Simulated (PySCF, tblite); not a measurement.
# Cl3H9NO2Si3Zn−, a complex of two parts: infrared bands, NMR shifts, interaction energy and core binding energies, part 3 of 4

tblite 0.8.0 and PySCF 2.14.0. Atoms count from 0, parts from 1. Earlier steps stand in the parts before.

### 6 Core-electron binding energies: SCAN, X2C

Job settings and geometry (Å):

```
{"job": {"kind": "xps", "holes": 2}, "charge": -1, "multiplicity": 1, "parts": [{"atoms": "0-14", "charge": 0, "multiplicity": 1}, {"atoms": "15-18", "charge": -1, "multiplicity": 1}]}
O      1.861797    -1.690847     0.476387
Si     1.210197    -0.366165     1.184004
N      0.088331     0.310139     0.038470
Si    -0.275390     1.988348     0.188579
Si    -0.939542    -0.726339    -0.937989
O     -0.374628    -2.220983    -1.077964
H      1.391703    -1.947271    -0.330707
H      2.354437     0.524780     1.358085
H      0.493973    -0.670948     2.418171
H     -1.151686     2.263745     1.335502
H      0.978982     2.720054     0.364799
H     -0.945807     2.406487    -1.045036
H     -2.294534    -0.678954    -0.383105
H     -0.856235    -0.219700    -2.307512
H     -0.415233    -2.889068    -0.348804
Cl    -0.081336    -4.057485     1.201228
Zn     2.173810    -3.547392     1.633798
Cl     2.651442    -2.638434     3.618503
Cl     3.651163    -4.761772     0.509929
```

Method: delta-SCF UKS SCAN, pcX-2 on the ionised atom, pcseg-1 elsewhere, spin-free X2C.

The log of the run:

```text
ground state, core basis on atom 5 (O), 257 functions
  cycle   1  E = -4257.60121860  |g| = 1.50e+00
  cycle   2  E = -4256.82295994  |g| = 2.43e+00
  cycle   3  E = -4257.98410686  |g| = 3.26e-01
  cycle   4  E = -4258.00362936  |g| = 1.41e-01
  cycle   5  E = -4258.00668984  |g| = 4.05e-02
  cycle   6  E = -4258.00706828  |g| = 9.25e-03
  cycle   7  E = -4258.00707588  |g| = 6.94e-03
  cycle   8  E = -4258.00708826  |g| = 1.38e-03
  cycle   9  E = -4258.00709060  |g| = 3.20e-04
  E(ground) = -4258.31340959 Eh
hole in O 1s of atom 5
  cycle   1  E = -4237.50093968  |g| = 2.23e+00
  cycle   2  E = -4235.24870119  |g| = 2.62e+00
  cycle   3  E = -4237.98186947  |g| = 7.34e-01
  cycle   4  E = -4238.29253142  |g| = 2.77e-01
  cycle   5  E = -4238.31947656  |g| = 1.70e-01
  cycle   6  E = -4238.33184002  |g| = 5.16e-02
  cycle   7  E = -4238.33298826  |g| = 1.06e-02
  cycle   8  E = -4238.33304926  |g| = 5.25e-03
  cycle   9  E = -4238.33305826  |g| = 1.86e-03
  cycle  10  E = -4238.33306071  |g| = 5.89e-04
  cycle  11  E = -4238.33305973  |g| = 2.22e-04
  E(ion) = -4238.63975204 Eh   <S^2> = 0.7618   hole on atom = 1.000   binding energy = 535.347 eV
ground state, core basis on atom 15 (Cl), 268 functions
  cycle   1  E = -4258.15815956  |g| = 4.94e-01
  cycle   2  E = -4258.15501552  |g| = 1.64e-01
  cycle   3  E = -4258.14861284  |g| = 2.42e-01
  cycle   4  E = -4258.15970292  |g| = 1.41e-02
  cycle   5  E = -4258.15972999  |g| = 6.33e-03
  cycle   6  E = -4258.15974083  |g| = 1.30e-03
  cycle   7  E = -4258.15974056  |g| = 2.99e-04
  E(ground) = -4258.45032238 Eh
hole in Cl 2p of atom 15
  cycle   1  E = -4250.27373206  |g| = 1.71e+00
  cycle   2  E = -4250.38763276  |g| = 1.19e+00
  cycle   3  E = -4250.72882417  |g| = 2.00e-01
  cycle   4  E = -4250.73956845  |g| = 1.48e-01
  cycle   5  E = -4250.75059975  |g| = 4.88e-02
  cycle   6  E = -4250.75132052  |g| = 1.57e-02
  cycle   7  E = -4250.75141441  |g| = 3.27e-03
  cycle   8  E = -4250.75141765  |g| = 1.57e-03
  cycle   9  E = -4250.75141883  |g| = 3.37e-04
  E(ion) = -4251.05020281 Eh   <S^2> = 0.7518   hole on atom = 1.001   binding energy = 201.368 eV
  2p3/2 = 200.826 eV   2p1/2 = 202.479 eV

== part 1 alone, relaxed ==
ground state, core basis on atom 5 (O), 172 functions
  cycle   1  E = -1080.66518592  |g| = 1.13e+00
  cycle   2  E = -1080.09303735  |g| = 2.03e+00
  cycle   3  E = -1080.89179032  |g| = 1.56e-01
  cycle   4  E = -1080.89496350  |g| = 1.06e-01
  cycle   5  E = -1080.89706014  |g| = 2.49e-02
  cycle   6  E = -1080.89719815  |g| = 6.58e-03
  cycle   7  E = -1080.89720541  |g| = 4.60e-03
  cycle   8  E = -1080.89721040  |g| = 9.55e-04
  cycle   9  E = -1080.89721168  |g| = 1.18e-04
  E(ground) = -1081.00053863 Eh
hole in O 1s of atom 5
  cycle   1  E = -1060.30339681  |g| = 2.22e+00
  cycle   2  E = -1059.87228258  |g| = 2.17e+00
  cycle   3  E = -1061.04739425  |g| = 4.57e-01
  cycle   4  E = -1061.06541440  |g| = 3.61e-01
  cycle   5  E = -1061.11483403  |g| = 5.41e-02
  cycle   6  E = -1061.11572837  |g| = 2.04e-02
  cycle   7  E = -1061.11590666  |g| = 8.53e-03
  cycle   8  E = -1061.11593769  |g| = 2.15e-03
  cycle   9  E = -1061.11594268  |g| = 4.93e-04
  E(ion) = -1061.21992070 Eh   <S^2> = 0.7609   hole on atom = 1.000   binding energy = 538.258 eV

== part 2 alone, relaxed ==
ground state, core basis on atom 0 (Cl), 127 functions
  cycle   1  E = -3177.08303584  |g| = 1.08e+00
  cycle   2  E = -3176.74470283  |g| = 1.59e+00
  cycle   3  E = -3177.28501336  |g| = 1.58e-01
  cycle   4  E = -3177.29109582  |g| = 5.13e-02
  cycle   5  E = -3177.29170360  |g| = 8.27e-03
  cycle   6  E = -3177.29172130  |g| = 6.09e-03
  cycle   7  E = -3177.29172542  |g| = 6.78e-04
  cycle   8  E = -3177.29172595  |g| = 2.48e-04
  E(ground) = -3177.47094868 Eh
hole in Cl 2p of atom 0
  cycle   1  E = -3169.42277864  |g| = 1.70e+00
  cycle   2  E = -3169.53541646  |g| = 1.18e+00
  cycle   3  E = -3169.86711347  |g| = 1.98e-01
  cycle   4  E = -3169.87789852  |g| = 1.52e-01
  cycle   5  E = -3169.89140135  |g| = 5.34e-02
  cycle   6  E = -3169.89225067  |g| = 1.61e-02
  cycle   7  E = -3169.89234917  |g| = 2.80e-03
  cycle   8  E = -3169.89235132  |g| = 7.40e-04
  cycle   9  E = -3169.89235257  |g| = 1.00e-04
  E(ion) = -3170.08030055 Eh   <S^2> = 0.7519   hole on atom = 1.001   binding energy = 201.110 eV
  2p3/2 = 200.540 eV   2p1/2 = 202.194 eV
```

Run time: 58 s. Hardware: 1 thread of Arm Neoverse V2, shared host; peak memory 0.91 GiB.

Binding energies by hole, beside the orbital energy of the ground state; the difference holds orbital relaxation and, for a density functional, its self-interaction error:

```
        hole  stands for             environment  ΔSCF (eV; 2p as the shell's mean)  −ε (eV)   ⟨S²⟩
   O1s on O5          O5  oxygen bonded to Si, H                             535.35    514.0  0.762
Cl2p on Cl15        Cl15   chlorine bonded to Zn                             201.38    188.7  0.752
```

With the spin-orbit splitting: Cl15 2p3/2 200.83, 2p1/2 202.48 eV. The table gives each 2p level as the mean over the whole 2p shell (two parts 2p3/2, one part 2p1/2), which differs a little from the single hole in the log.

What binding changes (parts relaxed alone, same level, their own basis):

```
        hole  alone (eV)  in the cluster  change (eV)
   O1s on O5      538.26          535.35        -2.91
Cl2p on Cl15      201.09          201.38        +0.29
```

### 7 Counterpoise and decomposition: TPSSh-D3(BJ)/def2-SVPD

The job, as its differences from that of step 6:

```diff
@@ -1,2 +1,2 @@
-{"job": {"kind": "xps", "holes": 2}, "charge": -1, "multiplicity": 1, "parts": [{"atoms": "0-14", "charge": 0, "multiplicity": 1}, {"atoms": "15-18", "charge": -1, "multiplicity": 1}]}
+{"job": {"kind": "inter", "xc": "TPSSh", "basis": "def2-SVPD", "disp": "d3bj"}, "charge": -1, "multiplicity": 1, "parts": [{"atoms": "0-14", "charge": 0, "multiplicity": 1}, {"atoms": "15-18", "charge": -1, "multiplicity": 1}]}
 O      1.861797    -1.690847     0.476387
```

Level: TPSSh-D3(BJ)/def2-SVPD interaction energy, counterpoise and uncorrected, gas phase.

The log of the run:

```text
part 1, own basis, geometry of the cluster
coarse grid: 56968 points
cycle   1  E = -1078.6606956804  dE =  5.599e-01  |g| = 1.076e+00  |ddm| = 5.041e+00
cycle   2  E = -1078.1521708679  dE =  5.085e-01  |g| = 1.888e+00  |ddm| = 3.288e+00
cycle   3  E = -1078.8761322094  dE = -7.240e-01  |g| = 1.177e-01  |ddm| = 2.163e+00
cycle   4  E = -1078.8786432946  dE = -2.511e-03  |g| = 7.297e-02  |ddm| = 2.536e-01
cycle   5  E = -1078.8796277867  dE = -9.845e-04  |g| = 2.364e-02  |ddm| = 1.056e-01
cycle   6  E = -1078.8797629224  dE = -1.351e-04  |g| = 3.619e-03  |ddm| = 3.618e-02
cycle   7  E = -1078.8797658612  dE = -2.939e-06  |g| = 1.227e-03  |ddm| = 7.311e-03
final grid: 117536 points
cycle   8  E = -1078.8797796099  dE =  3.872e-07  |g| = 2.069e-03  |ddm| = 9.324e-03
cycle   9  E = -1078.8797776458  dE =  1.964e-06  |g| = 3.797e-03  |ddm| = 6.307e-03
cycle  10  E = -1078.8797804536  dE = -2.808e-06  |g| = 1.680e-04  |ddm| = 3.948e-03
cycle  11  E = -1078.8797804615  dE = -7.889e-09  |g| = 2.736e-05  |ddm| = 3.057e-04
cycle  12  E = -1078.8797804616  dE = -1.294e-10  |g| = 9.652e-06  |ddm| = 3.664e-05
converged SCF energy = -1078.8797804616

part 2, own basis, geometry of the cluster
coarse grid: 26392 points
cycle   1  E = -3159.5189775388  dE = -4.296e-01  |g| = 8.014e-01  |ddm| = 2.497e+00
cycle   2  E = -3159.3369146819  dE =  1.821e-01  |g| = 1.283e+00  |ddm| = 2.221e+00
cycle   3  E = -3159.6445416618  dE = -3.076e-01  |g| = 7.460e-02  |ddm| = 1.391e+00
cycle   4  E = -3159.6458749049  dE = -1.333e-03  |g| = 2.941e-02  |ddm| = 1.194e-01
cycle   5  E = -3159.6460857868  dE = -2.109e-04  |g| = 3.275e-03  |ddm| = 2.983e-02
cycle   6  E = -3159.6460891339  dE = -3.347e-06  |g| = 8.647e-04  |ddm| = 4.918e-03
final grid: 48280 points
cycle   7  E = -3159.6461947371  dE =  3.964e-09  |g| = 1.053e-03  |ddm| = 2.347e-03
cycle   8  E = -3159.6461945823  dE =  1.549e-07  |g| = 1.300e-03  |ddm| = 2.648e-03
cycle   9  E = -3159.6461950273  dE = -4.450e-07  |g| = 3.898e-05  |ddm| = 1.474e-03
cycle  10  E = -3159.6461950277  dE = -3.688e-10  |g| = 6.409e-06  |ddm| = 5.282e-05
converged SCF energy = -3159.6461950277

part 1, own basis, relaxed alone
coarse grid: 56968 points
cycle   1  E = -1078.6691957978  dE =  5.516e-01  |g| = 1.075e+00  |ddm| = 4.883e+00
cycle   2  E = -1078.1710362435  dE =  4.982e-01  |g| = 1.877e+00  |ddm| = 3.125e+00
cycle   3  E = -1078.8833419820  dE = -7.123e-01  |g| = 1.135e-01  |ddm| = 2.021e+00
cycle   4  E = -1078.8855854794  dE = -2.243e-03  |g| = 7.215e-02  |ddm| = 2.534e-01
cycle   5  E = -1078.8865724933  dE = -9.870e-04  |g| = 2.289e-02  |ddm| = 1.047e-01
cycle   6  E = -1078.8867015897  dE = -1.291e-04  |g| = 3.560e-03  |ddm| = 3.633e-02
cycle   7  E = -1078.8867044911  dE = -2.901e-06  |g| = 1.108e-03  |ddm| = 6.683e-03
final grid: 117536 points
cycle   8  E = -1078.8866628522  dE =  3.012e-07  |g| = 1.993e-03  |ddm| = 9.463e-03
cycle   9  E = -1078.8866611534  dE =  1.699e-06  |g| = 3.612e-03  |ddm| = 5.175e-03
cycle  10  E = -1078.8866636170  dE = -2.464e-06  |g| = 1.384e-04  |ddm| = 3.336e-03
cycle  11  E = -1078.8866636224  dE = -5.396e-09  |g| = 1.491e-05  |ddm| = 2.520e-04
cycle  12  E = -1078.8866636224  dE = -2.319e-11  |g| = 1.095e-05  |ddm| = 3.090e-05
converged SCF energy = -1078.8866636224

part 2, own basis, relaxed alone
coarse grid: 26392 points
cycle   1  E = -3159.5276541358  dE = -4.151e-01  |g| = 8.013e-01  |ddm| = 2.509e+00
cycle   2  E = -3159.3595915516  dE =  1.681e-01  |g| = 1.268e+00  |ddm| = 2.200e+00
cycle   3  E = -3159.6500782423  dE = -2.905e-01  |g| = 7.516e-02  |ddm| = 1.353e+00
cycle   4  E = -3159.6514010866  dE = -1.323e-03  |g| = 2.731e-02  |ddm| = 1.166e-01
cycle   5  E = -3159.6515721136  dE = -1.710e-04  |g| = 2.977e-03  |ddm| = 2.741e-02
cycle   6  E = -3159.6515748629  dE = -2.749e-06  |g| = 7.548e-04  |ddm| = 4.406e-03
final grid: 48280 points
cycle   7  E = -3159.6517688705  dE = -9.749e-08  |g| = 8.877e-04  |ddm| = 2.266e-03
cycle   8  E = -3159.6517687894  dE =  8.105e-08  |g| = 1.049e-03  |ddm| = 1.967e-03
cycle   9  E = -3159.6517690614  dE = -2.720e-07  |g| = 1.973e-05  |ddm| = 1.070e-03
cycle  10  E = -3159.6517690614  dE = -4.684e-11  |g| = 1.553e-05  |ddm| = 3.650e-05
converged SCF energy = -3159.6517690614

cluster
final grid: 165816 points
cycle   1  E = -4238.5608219178  dE = -4.427e-02  |g| = 1.203e-01  |ddm| = 4.910e+00
cycle   2  E = -4238.5588076285  dE =  2.014e-03  |g| = 1.658e-01  |ddm| = 6.136e-01
cycle   3  E = -4238.5642120877  dE = -5.404e-03  |g| = 2.941e-02  |ddm| = 2.764e-01
cycle   4  E = -4238.5643875120  dE = -1.754e-04  |g| = 4.382e-03  |ddm| = 5.902e-02
cycle   5  E = -4238.5643913889  dE = -3.877e-06  |g| = 2.023e-03  |ddm| = 1.182e-02
cycle   6  E = -4238.5643920745  dE = -6.857e-07  |g| = 9.311e-04  |ddm| = 4.056e-03
cycle   7  E = -4238.5643922711  dE = -1.965e-07  |g| = 1.544e-04  |ddm| = 1.614e-03
cycle   8  E = -4238.5643922769  dE = -5.816e-09  |g| = 4.605e-05  |ddm| = 3.215e-04
cycle   9  E = -4238.5643922773  dE = -3.838e-10  |g| = 1.565e-05  |ddm| = 8.554e-05
converged SCF energy = -4238.5643922773

part 1 in the basis of the cluster
final grid: 165816 points
cycle   1  E = -1078.8811303461  dE = -1.361e-03  |g| = 1.726e-03  |ddm| = 1.909e+00
cycle   2  E = -1078.8811309453  dE = -5.992e-07  |g| = 1.152e-03  |ddm| = 3.698e-02
cycle   3  E = -1078.8811311457  dE = -2.004e-07  |g| = 7.462e-04  |ddm| = 4.110e-03
cycle   4  E = -1078.8811312613  dE = -1.155e-07  |g| = 2.038e-04  |ddm| = 1.143e-03
cycle   5  E = -1078.8811312703  dE = -8.997e-09  |g| = 2.765e-05  |ddm| = 3.257e-04
cycle   6  E = -1078.8811312705  dE = -2.037e-10  |g| = 8.265e-06  |ddm| = 6.733e-05
converged SCF energy = -1078.8811312705

part 2 in the basis of the cluster
final grid: 165816 points
cycle   1  E = -3159.6535503546  dE = -7.364e-03  |g| = 1.264e-02  |ddm| = 4.074e+00
cycle   2  E = -3159.6535423918  dE =  7.963e-06  |g| = 1.609e-02  |ddm| = 1.452e-01
cycle   3  E = -3159.6535716368  dE = -2.924e-05  |g| = 2.875e-03  |ddm| = 2.439e-02
cycle   4  E = -3159.6535725011  dE = -8.643e-07  |g| = 9.729e-04  |ddm| = 1.249e-02
cycle   5  E = -3159.6535727927  dE = -2.917e-07  |g| = 1.643e-04  |ddm| = 2.574e-03
cycle   6  E = -3159.6535727991  dE = -6.331e-09  |g| = 3.835e-05  |ddm| = 5.263e-04
cycle   7  E = -3159.6535727994  dE = -3.647e-10  |g| = 6.423e-06  |ddm| = 9.635e-05
converged SCF energy = -3159.6535727994

Interaction energy (kcal/mol)
  counterpoise      -25.107
  uncorrected       -30.597
  dispersion part    -6.478
  deformation         7.743
  binding           -17.364

Decomposition of the uncorrected value (kcal/mol)
  electrostatic     -50.652
  Pauli              56.550
  orbital           -30.017
  dispersion         -6.478

Charge of each part in the cluster: 0.008 -1.008
```

It took 4 min on 1 thread of Arm Neoverse V2, shared host; peak memory 0.9 GiB.

Counterpoise interaction energy: -25.11 kcal/mol.

### 8 Counterpoise and decomposition: PBE/6-31G*

The job, as its differences from that of step 7:

```diff
@@ -1,2 +1,2 @@
-{"job": {"kind": "inter", "xc": "TPSSh", "basis": "def2-SVPD", "disp": "d3bj"}, "charge": -1, "multiplicity": 1, "parts": [{"atoms": "0-14", "charge": 0, "multiplicity": 1}, {"atoms": "15-18", "charge": -1, "multiplicity": 1}]}
+{"job": {"kind": "inter", "xc": "PBE", "basis": "6-31G*", "scf": {"guess": "minao", "conv": 1e-06}}, "charge": -1, "multiplicity": 1, "parts": [{"atoms": "0-14", "charge": 0, "multiplicity": 1}, {"atoms": "15-18", "charge": -1, "multiplicity": 1}]}
 O      1.861797    -1.690847     0.476387
```

With the program's defaults for keys left out, this is: PBE/6-31G* interaction energy, counterpoise and uncorrected, gas phase.

The log of the run:

```text
part 1, own basis, geometry of the cluster
final grid: 117536 points
cycle   1  E = -1078.1735926545  dE =  6.994e-01  |g| = 1.177e+00  |ddm| = 3.508e+00
cycle   2  E = -1077.2033237988  dE =  9.703e-01  |g| = 2.422e+00  |ddm| = 3.344e+00
cycle   3  E = -1078.4347471169  dE = -1.231e+00  |g| = 1.727e-01  |ddm| = 2.737e+00
cycle   4  E = -1078.4394153837  dE = -4.668e-03  |g| = 1.406e-01  |ddm| = 3.412e-01
cycle   5  E = -1078.4431385653  dE = -3.723e-03  |g| = 4.133e-02  |ddm| = 1.461e-01
cycle   6  E = -1078.4435688437  dE = -4.303e-04  |g| = 7.648e-03  |ddm| = 5.053e-02
cycle   7  E = -1078.4435808429  dE = -1.200e-05  |g| = 3.363e-03  |ddm| = 9.229e-03
cycle   8  E = -1078.4435829759  dE = -2.133e-06  |g| = 8.086e-04  |ddm| = 3.151e-03
cycle   9  E = -1078.4435831271  dE = -1.512e-07  |g| = 1.212e-04  |ddm| = 9.200e-04
converged SCF energy = -1078.4435831271

part 2, own basis, geometry of the cluster
final grid: 48280 points
cycle   1  E = -3158.8928607682  dE = -3.467e-01  |g| = 6.187e-01  |ddm| = 1.941e+00
cycle   2  E = -3158.6979835283  dE =  1.949e-01  |g| = 1.090e+00  |ddm| = 2.150e+00
cycle   3  E = -3159.0086224350  dE = -3.106e-01  |g| = 1.006e-01  |ddm| = 1.319e+00
cycle   4  E = -3159.0106412588  dE = -2.019e-03  |g| = 3.314e-02  |ddm| = 1.428e-01
cycle   5  E = -3159.0107548920  dE = -1.136e-04  |g| = 1.116e-02  |ddm| = 3.530e-02
cycle   6  E = -3159.0107969622  dE = -4.207e-05  |g| = 1.137e-03  |ddm| = 1.576e-02
cycle   7  E = -3159.0107974140  dE = -4.518e-07  |g| = 5.962e-04  |ddm| = 2.640e-03
converged SCF energy = -3159.0107974140

part 1, own basis, relaxed alone
final grid: 117536 points
cycle   1  E = -1078.1812899849  dE =  6.914e-01  |g| = 1.178e+00  |ddm| = 3.507e+00
cycle   2  E = -1077.2275992248  dE =  9.537e-01  |g| = 2.415e+00  |ddm| = 3.254e+00
cycle   3  E = -1078.4418198891  dE = -1.214e+00  |g| = 1.610e-01  |ddm| = 2.637e+00
cycle   4  E = -1078.4456557402  dE = -3.836e-03  |g| = 1.361e-01  |ddm| = 3.209e-01
cycle   5  E = -1078.4492938288  dE = -3.638e-03  |g| = 3.974e-02  |ddm| = 1.432e-01
cycle   6  E = -1078.4496949535  dE = -4.011e-04  |g| = 7.248e-03  |ddm| = 4.842e-02
cycle   7  E = -1078.4497060930  dE = -1.114e-05  |g| = 2.933e-03  |ddm| = 8.646e-03
cycle   8  E = -1078.4497076573  dE = -1.564e-06  |g| = 7.703e-04  |ddm| = 2.754e-03
cycle   9  E = -1078.4497077894  dE = -1.320e-07  |g| = 1.111e-04  |ddm| = 8.552e-04
converged SCF energy = -1078.4497077894

part 2, own basis, relaxed alone
final grid: 48280 points
cycle   1  E = -3158.9030054704  dE = -3.348e-01  |g| = 6.136e-01  |ddm| = 1.955e+00
cycle   2  E = -3158.7384284512  dE =  1.646e-01  |g| = 1.052e+00  |ddm| = 2.068e+00
cycle   3  E = -3159.0144172474  dE = -2.760e-01  |g| = 9.971e-02  |ddm| = 1.233e+00
cycle   4  E = -3159.0162492249  dE = -1.832e-03  |g| = 2.832e-02  |ddm| = 1.255e-01
cycle   5  E = -3159.0163048760  dE = -5.565e-05  |g| = 9.852e-03  |ddm| = 2.571e-02
cycle   6  E = -3159.0163370278  dE = -3.215e-05  |g| = 6.354e-04  |ddm| = 1.344e-02
cycle   7  E = -3159.0163372133  dE = -1.856e-07  |g| = 9.155e-05  |ddm| = 1.360e-03
converged SCF energy = -3159.0163372133

cluster
final grid: 165816 points
cycle   1  E = -4237.1456195658  dE =  4.586e-01  |g| = 1.288e+00  |ddm| = 4.087e+00
cycle   2  E = -4236.1839993299  dE =  9.616e-01  |g| = 2.505e+00  |ddm| = 3.613e+00
cycle   3  E = -4237.4725583476  dE = -1.289e+00  |g| = 2.992e-01  |ddm| = 2.659e+00
cycle   4  E = -4237.4948070884  dE = -2.225e-02  |g| = 1.222e-01  |ddm| = 5.234e-01
cycle   5  E = -4237.4974727952  dE = -2.666e-03  |g| = 5.609e-02  |ddm| = 1.459e-01
cycle   6  E = -4237.4980249072  dE = -5.521e-04  |g| = 1.388e-02  |ddm| = 6.044e-02
cycle   7  E = -4237.4980707204  dE = -4.581e-05  |g| = 4.940e-03  |ddm| = 1.846e-02
cycle   8  E = -4237.4980749915  dE = -4.271e-06  |g| = 1.077e-03  |ddm| = 4.645e-03
cycle   9  E = -4237.4980752057  dE = -2.141e-07  |g| = 3.240e-04  |ddm| = 1.239e-03
converged SCF energy = -4237.4980752057

part 1 in the basis of the cluster
final grid: 165816 points
cycle   1  E = -1078.4481912979  dE = -4.624e-03  |g| = 1.709e-02  |ddm| = 4.539e-01
cycle   2  E = -1078.4480345495  dE =  1.567e-04  |g| = 3.359e-02  |ddm| = 4.329e-02
cycle   3  E = -1078.4482513394  dE = -2.168e-04  |g| = 2.207e-03  |ddm| = 2.788e-02
cycle   4  E = -1078.4482523273  dE = -9.879e-07  |g| = 1.019e-03  |ddm| = 3.367e-03
cycle   5  E = -1078.4482525144  dE = -1.871e-07  |g| = 4.793e-04  |ddm| = 1.248e-03
converged SCF energy = -1078.4482525144

part 2 in the basis of the cluster
final grid: 165816 points
cycle   1  E = -3159.0225983563  dE = -1.181e-02  |g| = 3.847e-02  |ddm| = 7.493e-01
cycle   2  E = -3159.0223502199  dE =  2.481e-04  |g| = 6.504e-02  |ddm| = 6.184e-02
cycle   3  E = -3159.0227556718  dE = -4.055e-04  |g| = 2.909e-03  |ddm| = 3.472e-02
cycle   4  E = -3159.0227577777  dE = -2.106e-06  |g| = 1.262e-03  |ddm| = 5.580e-03
cycle   5  E = -3159.0227582669  dE = -4.892e-07  |g| = 1.869e-04  |ddm| = 2.051e-03
converged SCF energy = -3159.0227582669

Interaction energy (kcal/mol)
  counterpoise      -16.983
  uncorrected       -27.436
  dispersion part     0.000
  deformation         7.320
  binding            -9.664

Decomposition of the uncorrected value (kcal/mol)
  electrostatic     -47.750
  Pauli              54.697
  orbital           -34.382
  dispersion          0.000

Charge of each part in the cluster: 0.007 -1.007
```

Run time: 60 s. Hardware: 1 thread of Arm Neoverse V2, shared host; peak memory 0.87 GiB.

In short: -16.98 kcal/mol with counterpoise, basis-set superposition error 10.45.

(Continued in part 4 of 4.)
